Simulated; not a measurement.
# WF2: magnetic states, part 3 of 3

This session on WF2 sets out to relax the cell, then find which magnetic order is lowest.

DFT PBE, scalar-relativistic, plane waves, PAW for the base; runs at other levels say so in their headings and inputs. Steps at another level of theory say so in their titles or inputs.

### 5 Magnetic start: large parallel starting moments

input.yaml reads:

```yaml
crystal:
  lattice:
    - [2.7856612988, 0.0, 0.0]
    - [-1.3928306494, 2.4124534511, 0.0]
    - [0.0, 0.0, 6.3359421257]
  atoms:
    - { symbol: W, position: [0.0, 0.0, 0.0], spin: 2.5 }
    - { symbol: F, position: [0.3333333333, 0.6666666667, 0.2414285079] }
    - { symbol: F, position: [0.6666666667, 0.3333333333, 0.7585714921] }
basis:
  ecutwfc: 420
kpoints:
  mp_grid: { grid: [18, 18, 8] }
hamiltonian:
  xc: pbe
scf:
  occupations: { method: gaussian, width: 0.1 }
  lower_state_search: "off"
output:
  forces: true
  stress: true
  eigenvalues: true
  populations: true
magnetization:
  spin_polarized: true
```

Launch:

```
$ dft run input.yaml --threads 1 --pin off --max-ram 2560MiB --backend cpu --events-out ev --progress --plain --runs-dir out
```

Standard output (excerpt; [...] marks lines left out):

```text
Warning: RAYON_NUM_THREADS=1 ignored (pool sized by the plan → 1); use --threads N
[...]
Pseudopotentials: kind: paw
Pseudopotential: W, paw, valence charge 14, recommended cutoff 420 eV (normal), W.paw
Pseudopotential: F, paw, valence charge 7, recommended cutoff 420 eV (normal), F.paw
Functional definition: PBE
[...]
Crystal: 3 atoms, lattice volume = 42.579 Å³
Basis set: ecut = 420 eV, 837 PW (Γ), exchange–correlation on 40×40×90 points (8 copies of the dense FFT grid, shifted against one another)
[...]
WARN: the starting moments were not kept: the SCF closed with an absolute magnetisation of 1.4e-6 μB, where they sum to 2.5 μB in size (1 site). That is at most 0.1 of that sum. Measured as dr2_m measures the in/out step, that magnetisation stands 4.9e-13 eV from none, at or under the [...]
        0.042162       0.000000      -0.000000
        0.000000       0.042162      -0.000000
       -0.000000       0.000000       0.011716
  P = ⅓ Tr σ = 0.0320 GPa (0.320 kbar)
--- Band table (eV; the first three rows and the last of 532) ---
  k-point 0 ↑: bands = ["-64.8193", "-29.6390", "-28.3193", "-28.3193", "-16.1050", "-15.6221", "0.6260", "3.0768", "3.3336", "3.3336", "4.0446", "4.0446", "6.5432", "9.5960", "9.5960", "10.8301", "12.4523", "12.4523", "16.1424", "16.8908"]
[...]
--- Löwdin populations: 3 sites ---
  site symbol       q [e]    m [muB]
     0      W     13.1177     0.0000
     1      F      7.3872    -0.0000
     2      F      7.3872    -0.0000
  spilling = 0.003852 (of n_electrons = 28.000000)
```

Wall time 2 min (1 thread of AMD EPYC, shared host); peak memory 0.6 GiB.

Read-out: -3999.8861 eV/atom at zero smearing, pressure 0.03 GPa and no gap on the mesh. The moments have vanished. The log warns that the starting moments were lost.

### 6 Magnetic start: antiferromagnetic, doubled cell, propagation vector (0, 0, 1/2)

input.yaml reads:

```yaml
crystal:
  lattice:
    - [2.7856612988, 0.0, 0.0]
    - [-1.3928306494, 2.4124534511, 0.0]
    - [0.0, 0.0, 12.6718842514]
  atoms:
    - { symbol: W, position: [1.0, 1.0, 1.0], spin: 1.0 }
    - { symbol: F, position: [0.3333333333, 0.6666666667, 0.120714254] }
    - { symbol: F, position: [0.6666666667, 0.3333333333, 0.379285746] }
    - { symbol: W, position: [1.0, 1.0, 0.5], spin: -1.0 }
    - { symbol: F, position: [0.3333333333, 0.6666666667, 0.620714254] }
    - { symbol: F, position: [0.6666666667, 0.3333333333, 0.879285746] }
basis:
  ecutwfc: 420
kpoints:
  mp_grid: { grid: [18, 18, 4] }
hamiltonian:
  xc: pbe
scf:
  occupations: { method: gaussian, width: 0.1 }
  lower_state_search: "off"
output:
  forces: true
  stress: true
  eigenvalues: true
  populations: true
magnetization:
  spin_polarized: true
```

Launch:

```
$ dft run input.yaml --threads 1 --pin off --max-ram 2560MiB --backend cpu --events-out ev --progress --plain --runs-dir out
```

Standard output (excerpt; [...] marks lines left out):

```text
Warning: RAYON_NUM_THREADS=1 ignored (pool sized by the plan → 1); use --threads N
[...]
Pseudopotentials: kind: paw
Pseudopotential: W, paw, valence charge 14, recommended cutoff 420 eV (normal), W.paw
Pseudopotential: F, paw, valence charge 7, recommended cutoff 420 eV (normal), F.paw
Functional definition: PBE
[...]
Crystal: 6 atoms, lattice volume = 85.159 Å³
Basis set: ecut = 420 eV, 1675 PW (Γ), exchange–correlation on 40×40×180 points (8 copies of the dense FFT grid, shifted against one another)
[...]
WARN: the starting moments were not kept: the SCF closed with an absolute magnetisation of 4.4e-6 μB, where they sum to 2 μB in size (2 sites). That is at most 0.1 of that sum. Measured as dr2_m measures the in/out step, that magnetisation stands 2.1e-12 eV from none, at or under the [...]
  atom   6  F      0.00000000    -0.00000000     0.00142796
[...]
--- Stress (GPa, compression-positive) ---
        0.042174       0.000000      -0.000000
        0.000000       0.042174      -0.000000
       -0.000000      -0.000000       0.011734
  P = ⅓ Tr σ = 0.0320 GPa (0.320 kbar)
--- Band table (eV; the first three rows and the last of 276) ---
[...]
--- Löwdin populations: 6 sites ---
  site symbol       q [e]    m [muB]
     0      W     13.1177     0.0000
     1      F      7.3872     0.0000
     2      F      7.3872    -0.0000
     3      W     13.1177    -0.0000
     4      F      7.3872    -0.0000
     5      F      7.3872     0.0000
  spilling = 0.003852 (of n_electrons = 56.000000)
```

It took 2.1 min on 1 thread of AMD EPYC, shared host; peak memory 0.73 GiB.

Read-out: -3999.8861 eV/atom at zero smearing, pressure 0.03 GPa and no gap on the mesh. The moments have vanished. The log warns that the starting moments were lost.

### 7 Which state is lowest

All runs keep the base geometry. A propagation vector, in units of the reciprocal vectors, doubles the cell. Energies are extrapolated to zero smearing. Site moments are spin moments in atom-centred spheres that scale with the neighbour distance.

```tsv
start	ends	energy above the lowest (meV/atom)	site moments (μB)	gap on the mesh (eV)	pressure (GPa)	CPU time
no spin	non-magnetic (imposed)	0.00	none	metal	0.0	8.4 min
large parallel starting moments	non-magnetic	0.00	none over 0.05	metal	0.0	2 min
antiferromagnetic, doubled cell, propagation vector (0, 0, 1/2)	non-magnetic	0.00	none over 0.05	metal	0.0	2.1 min
```

### 8 Magnetic start with U = 2 eV: large parallel starting moments

input.yaml reads:

```yaml
crystal:
  lattice:
    - [2.7856612988, 0.0, 0.0]
    - [-1.3928306494, 2.4124534511, 0.0]
    - [0.0, 0.0, 6.3359421257]
  atoms:
    - { symbol: W, position: [0.0, 0.0, 0.0], spin: 2.5 }
    - { symbol: F, position: [0.3333333333, 0.6666666667, 0.2414285079] }
    - { symbol: F, position: [0.6666666667, 0.3333333333, 0.7585714921] }
basis:
  ecutwfc: 420
kpoints:
  mp_grid: { grid: [18, 18, 8] }
hamiltonian:
  xc: pbe
  hubbard: { sites: [{ species: W, l: d, u_eff: 2.0 }] }
scf:
  occupations: { method: gaussian, width: 0.05 }
output:
  forces: true
  stress: true
  eigenvalues: true
  populations: true
magnetization:
  spin_polarized: true
```

Launch:

```
$ dft run input.yaml --threads 1 --pin off --max-ram 2560MiB --backend cpu --events-out ev --progress --plain --runs-dir out
```

Standard output (excerpt; [...] marks lines left out):

```text
Warning: RAYON_NUM_THREADS=1 ignored (pool sized by the plan → 1); use --threads N
W: projections on atomic orbitals take those of the free atom [Kr 4d10 4f14] 5s2 5p6 5d4 6s2, of charge +0.00 (hamiltonian.pseudopotentials.projection_atoms); the dataset's partial waves leave at most 6.5e-5 of an orbital's norm unspanned inside its sphere
F: projections on atomic orbitals take those of the free atom [He] 2s2 2p5, of charge +0.00 (hamiltonian.pseudopotentials.projection_atoms); the dataset's partial waves leave at most 1.6e-8 of an orbital's norm unspanned inside its sphere
[...]
Pseudopotentials: kind: paw
[...]
WARN: the starting moments were not kept: the SCF closed with an absolute magnetisation of 4.3e-6 μB, where they sum to 2.5 μB in size (1 site). That is at most 0.1 of that sum. Measured as dr2_m measures the in/out step, that magnetisation stands 3.9e-12 eV from none, at or under the [...]
        0.000000       0.720635      -0.000000
       -0.000000      -0.000000       0.133188
  P = ⅓ Tr σ = 0.5248 GPa (5.248 kbar)
--- Band table (eV; the first three rows and the last of 532) ---
  k-point 0 ↑: bands = ["-64.8982", "-29.7379", "-28.3834", "-28.3834", "-16.0503", "-15.5656", "0.6160", "3.1355", "3.4200", "3.4200", "4.1049", "4.1049", "6.4686", "9.1991", "9.1991", "10.7795", "12.9503", "12.9503", "16.1384", "16.9310"]
[...]
Occupation matrices written to <dir>
--- Löwdin populations: 3 sites ---
  site symbol       q [e]    m [muB]
     0      W     13.0905    -0.0000
     1      F      7.4002     0.0000
     2      F      7.4002     0.0000
  spilling = 0.003900 (of n_electrons = 28.000000)
```

Run time: 8.1 min. Hardware: 1 thread of AMD EPYC, shared host; peak memory 2.1 GiB.

Result: -3999.2324 eV/atom at zero smearing, pressure 0.52 GPa, largest force 0.009 eV/Å and no gap on the mesh. The moments have vanished. The log warns that the count of filled bands differs between k-points; that the starting moments were lost.

### 9 Magnetic start with U = 4 eV: no spin polarisation

input.yaml: that of step 8 with these lines changed.

```diff
@@ -6,3 +6,3 @@
   atoms:
-    - { symbol: W, position: [0.0, 0.0, 0.0], spin: 2.5 }
+    - { symbol: W, position: [0.0, 0.0, 0.0] }
     - { symbol: F, position: [0.3333333333, 0.6666666667, 0.2414285079] }
@@ -15,3 +15,3 @@
   xc: pbe
-  hubbard: { sites: [{ species: W, l: d, u_eff: 2.0 }] }
+  hubbard: { sites: [{ species: W, l: d, u_eff: 4.0 }] }
 scf:
@@ -22,4 +22 @@
   eigenvalues: true
-  populations: true
-magnetization:
-  spin_polarized: true
```

Launch:

```
$ dft run input.yaml --threads 1 --pin off --max-ram 2560MiB --backend cpu --events-out ev --progress --plain --runs-dir out
```

Standard output (excerpt; [...] marks lines left out):

```text
Warning: RAYON_NUM_THREADS=1 ignored (pool sized by the plan → 1); use --threads N
W: projections on atomic orbitals take those of the free atom [Kr 4d10 4f14] 5s2 5p6 5d4 6s2, of charge +0.00 (hamiltonian.pseudopotentials.projection_atoms); the dataset's partial waves leave at most 6.5e-5 of an orbital's norm unspanned inside its sphere
[...]
--- Stress (GPa, compression-positive) ---
        1.645513       0.000000      -0.000000
        0.000000       1.645513      -0.000000
       -0.000000      -0.000000       0.830266
  P = ⅓ Tr σ = 1.3738 GPa (13.738 kbar)
--- Band table (eV; the first three rows and the last of 266) ---
  k-point 0: bands = ["-65.0006", "-29.8623", "-28.4690", "-28.4690", "-15.9901", "-15.5039", "0.6082", "3.1982", "3.5012", "3.5012", "4.1710", "4.1710", "6.4096", "8.7227", "8.7227", "10.7380", "13.4902", "13.4902"]
[...]
Occupation matrices written to <dir>
```

Wall time 40 s (1 thread of AMD EPYC, shared host); peak memory 0.59 GiB.

This run gives -3998.5989 eV/atom at zero smearing, pressure 1.37 GPa, largest force 0.067 eV/Å and no gap on the mesh. The log warns that the count of filled bands differs between k-points.

These runs hit the time limit and are left out: large parallel starting moments.

### 10 Magnetic start with r2SCAN: no spin polarisation

input.yaml: that of step 9 with these lines changed.

```diff
@@ -10,3 +10,3 @@
 basis:
-  ecutwfc: 420
+  ecutwfc: 500
 kpoints:
@@ -14,6 +14,6 @@
 hamiltonian:
-  xc: pbe
-  hubbard: { sites: [{ species: W, l: d, u_eff: 4.0 }] }
+  xc: r2scan
 scf:
-  occupations: { method: gaussian, width: 0.05 }
+  occupations: { method: gaussian, width: 0.1 }
+  lower_state_search: "off"
 output:
```

Launch:

```
$ dft run input.yaml --threads 1 --pin off --max-ram 2560MiB --backend cpu --events-out ev --progress --plain --runs-dir out
```

Standard output (excerpt; [...] marks lines left out):

```text
Warning: RAYON_NUM_THREADS=1 ignored (pool sized by the plan → 1); use --threads N
[...]
Pseudopotentials: kind: paw
Pseudopotential: W, paw, valence charge 14, recommended cutoff 500 eV (meta_gga), W.paw
Pseudopotential: F, paw, valence charge 7, recommended cutoff 500 eV (meta_gga), F.paw
Functional definition: r2SCAN
[...]
Crystal: 3 atoms, lattice volume = 42.579 Å³
[...]
  atom   3  F      0.00000000    -0.00000000     0.29501072
[...]
--- Stress (GPa, compression-positive) ---
       -5.407168       0.000000      -0.000000
        0.000000      -5.407168      -0.000000
       -0.000000      -0.000000      -3.877099
  P = ⅓ Tr σ = -4.8971 GPa (-48.971 kbar)
--- Band table (eV; the first three rows and the last of 266) ---
  k-point 0: bands = ["-66.9626", "-31.1315", "-29.7896", "-29.7896", "-17.7802", "-17.3138", "0.0446", "2.5388", "2.7975", "2.7975", "3.4866", "3.4866", "6.0638", "9.2758", "9.2758", "11.0658", "12.5834", "12.5834"]
[...]
```

Wall time 55 s (1 thread of AMD EPYC, shared host); peak memory 0.66 GiB.

Result: -4005.0929 eV/atom at zero smearing, pressure -4.90 GPa, largest force 0.295 eV/Å and no gap on the mesh.

Stopped at the time limit and not shown: large parallel starting moments.

### 11 Summary of results

This closing draws on all 3 parts. Changes of volume or cell count from the first structure of part 1.

| quantity | value |
| --- | --- |
| relaxed cell | a = 2.786 Å, b = 2.786 Å, c = 6.336 Å, α = 90.00°, β = 90.00°, γ = 120.00° |
| space group (0.01 Å) | P-3m1 (No. 164) |
| volume | 14.19 Å³/atom |
| formation energy (elements from runs with the same settings, not shown) | -1.22 eV/atom |
| magnetic state | non-magnetic from all starts in the table |
| large parallel starting moments with U = 2 eV | pressure 0.5 GPa, no gap on the mesh, moments lost |
| no spin polarisation with U = 4 eV | pressure 1.4 GPa, no gap on the mesh |
| no spin polarisation with r2SCAN | pressure -4.9 GPa, no gap on the mesh |

The volume changed by +38 %, so the start was far from this level's equilibrium or the structure changed its character. The shape changed too: the edges of the input's cell moved by -1.6, -1.6, +43.1 %. One edge grew alone, across layers that this level holds without a dispersion term. No start in the table keeps a moment. The runs treat W without spin-orbit coupling. A spin-polarised run here lost its starting moments, which speaks against magnetism, though one start doesn't rule it out.
